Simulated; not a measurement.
# Co2C (element-swapped structure): how the settings move a single-point run

Question: which choices in the input matter for Co2C (element-swapped structure)?

Computed with an electronic-structure code (reference: DFT LDA, plane waves, PAW, scalar-relativistic, no spin polarisation, unless a step's input says otherwise).

1 further run of the same task is left out (it didn't finish).

### 1 The starting structure

Symmetry: Fm-3m, No. 225, cubic system. Conventional cell: a = 4.767 Å, b = 4.767 Å, c = 4.767 Å, α = 90.00°, β = 90.00°, γ = 90.00°. Around C (site symmetry m-3m) lie 8 Co at 2.06 Å. Co (site symmetry -43m) is surrounded by 4 C at 2.06 Å.

As a file:

```cif
data_structure
_symmetry_space_group_name_H-M 'P 1'
_symmetry_Int_Tables_number 1
_cell_length_a 3.3706
_cell_length_b 3.3706
_cell_length_c 3.3706
_cell_angle_alpha 60.000
_cell_angle_beta 60.000
_cell_angle_gamma 60.000
_cell_volume 27.08
loop_
_atom_site_label
_atom_site_type_symbol
_atom_site_fract_x
_atom_site_fract_y
_atom_site_fract_z
_atom_site_occupancy
C1 C 0.00000 0.00000 0.00000 1
Co1 Co 0.25000 0.25000 0.25000 1
Co2 Co 0.75000 0.75000 0.75000 1
```

### 2 Reference

input.yaml

```yaml
crystal:
  lattice:
    - [0.0, 2.383378, 2.383378]
    - [2.383378, 0.0, 2.383378]
    - [2.383378, 2.383378, 0.0]
  atoms:
    - { symbol: C, position: [0.0, 0.0, 0.0] }
    - { symbol: Co, position: [0.25, 0.25, 0.25] }
    - { symbol: Co, position: [0.75, 0.75, 0.75] }
  symmetry: { tolerance: 0.0003 }
kpoints:
  mp_grid: { grid: [6, 6, 6], shift: [0, 0, 0] }
magnetization:
  spin_polarized: false
scf:
  occupations: { method: fermi_dirac }
hamiltonian:
  pseudopotentials: { kind: paw }
  xc: lda
basis:
  ecutwfc: 420
output:
  forces: true
  stress: true
  eigenvalues: true
```

On the command line:

```sh
$ dft run input.yaml --threads 1 --pin off --max-ram 2560MiB --backend cpu --events-out ev --progress --plain --runs-dir out
```

### 3 Changed: starting moments, spin_polarized true, hubbard.sites [{species: Co, l: d, u_eff: 1.0}], hubbard.double_counting fll

input.yaml

```yaml
crystal:
  lattice:
    - [0.0, 2.383378, 2.383378]
    - [2.383378, 0.0, 2.383378]
    - [2.383378, 2.383378, 0.0]
  atoms:
    - { symbol: C, position: [0.0, 0.0, 0.0], spin: -1.0 }
    - { symbol: Co, position: [0.25, 0.25, 0.25], spin: 2.0 }
    - { symbol: Co, position: [0.75, 0.75, 0.75], spin: -1.0 }
  symmetry: { tolerance: 0.0003 }
kpoints:
  mp_grid: { grid: [6, 6, 6], shift: [0, 0, 0] }
magnetization:
  spin_polarized: true
scf:
  occupations: { method: fermi_dirac }
hamiltonian:
  pseudopotentials: { kind: paw }
  xc: lda
  hubbard: { sites: [{ species: Co, l: d, u_eff: 1.0 }], double_counting: fll }
basis:
  ecutwfc: 420
output:
  forces: true
  stress: true
  eigenvalues: true
```

### 4 The same system, input altered

Changes to input.yaml since step 2:

```diff
@@ -17,4 +17,4 @@
 hamiltonian:
-  pseudopotentials: { kind: paw }
-  xc: lda
+  pseudopotentials: { kind: paw, source: jth }
+  xc: pbesol
 basis:
```

### 6 Changed: xc_grid 4

Changes to input.yaml since step 2:

```diff
@@ -21,2 +21,3 @@
   ecutwfc: 420
+  xc_grid: 4
 output:
```

(Steps that only read results are left out.)

Before running it: what results should come out? Wanted: for each run, ending; energy change; pressure; gap; abs. moment; force.

**Answer**, as computed:

```csv
run,ending,energy change,pressure (GPa),gap (eV),abs. moment (μB),force (eV/Å),cycles,time
reference,converged,0,-22.5,0.00,0.00,0.00,7,0.85 s
"1: starting moments, spin_polarized true, hubbard.sites [{species: Co, l: d, u_eff: 1.0}], hubbard.double_counting fll",converged,+557.5 meV/atom (U changed: no physical gain or loss),-23.1,-,0.29,0.00,78,49 s
"2: pseudopotentials.source jth, xc pbesol",refused,-,-,-,-,-,-,0.03 s
3: xc_grid 4,converged,0.0 meV/atom,-22.5,0.00,0.00,0.00,7,0.95 s
```

Residual by cycle in the longest SCF loop of each run; runs are numbered as in the table. The quantity is the density residual dr2, in eV.

```csv
cycle,reference,run 1,run 3
1,0.037,0.699,0.037
4,3.4e-5,0.164,3.4e-5
6,2.2e-7,0.012,2.2e-7
9,-,3.7e-4,-
11,-,0.00101,-
14,-,1.44,-
16,-,0.00274,-
19,-,9.0e-4,-
21,-,1.0e-5,-
24,-,1.3e-7,-
26,-,6.1e-8,-
29,-,2.3e-8,-
```

«xc_grid 4» leaves the energy as it was. A changed U is a change of model: its shifts are not errors of convergence. Of the variants the dearest is «starting moments, spin_polarized true, hubbard.sites [{species: Co, l: d, u_eff: 1.0}], hubbard.double_counting fll» (49 s), the cheapest «xc_grid 4» (0.95 s), on a shared host. The structure is not at rest: the sound run finds -23 GPa, so these are no properties of the relaxed crystal.  1 of the 3 altered inputs did not end normally.

The reference has limits of its own: it has no spin polarisation, so a magnetic state may lie lower; its mesh is coarse for a cell with so small a gap or none; the structure is made up and not relaxed.

Time and hardware: 4 of the runs behind this (inputs of 3 atoms; 1 unconverged or failed) lasted 0.76 to 49 s of wall time each, on one thread of Arm Neoverse V1. The machines were shared with other jobs. The program was a development build.
